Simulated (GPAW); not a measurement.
The system is SnSe.

```xyz
2
Lattice="0.0000 3.3908 3.3908 3.3908 0.0000 3.3908 3.3908 3.3908 0.0000" Properties=species:S:1:pos:R:3 pbc="T T T"
Sn    0.0000    0.0000    0.0000
Se    5.0863    5.0863    5.0863
```

The cell was built by a generator and needn't be a form met in nature.

```yaml
Program: GPAW 26.7.0
Task: relaxation of cell and atoms
Functional: PBEsol
Potentials_or_basis: PAW data sets generated in the run's folder for this functional
Cutoff: 600 eV
Basis: pw
k_mesh: 7 × 7 × 7
Occupations: fermi-dirac, width 0.05 eV
Spin: no spin polarisation
```

At the start: pressure -1.7 GPa; volume 38.99 Å³/atom.

Task: Where does the relaxation end?

Result: Over 3 steps the energy falls by 11.8 meV/atom and the volume is 36.69 Å³/atom (-5.9 %); space group F-43m (No. 216, to 0.05 Å).

The path:
```tsv
step	energy change (eV)	largest force (eV/Å)	pressure (GPa)	volume (Å³)
1	0.0000	0.0000	-1.73	77.97
2	-0.0068	0.0000	-1.48	77.28
3	-0.0236	0.0000	0.06	73.37
```

Final structure:
```yaml
crystal:
  lattice:
    - [0.00000, 3.32278, 3.32278]
    - [3.32278, 0.00000, 3.32278]
    - [3.32278, 3.32278, 0.00000]
  atoms:
    - { symbol: Sn, position: [0.00000, 0.00000, 0.00000] }
    - { symbol: Se, position: [0.75000, 0.75000, 0.75000] }
```

Caveat: the real-space grid changes only in steps as the cell moves.

The PBEsol cell relaxation behind this (2 atoms in its input) took 60 s of wall time on one thread of Arm Neoverse V1. The host was shared, so the time is rough.
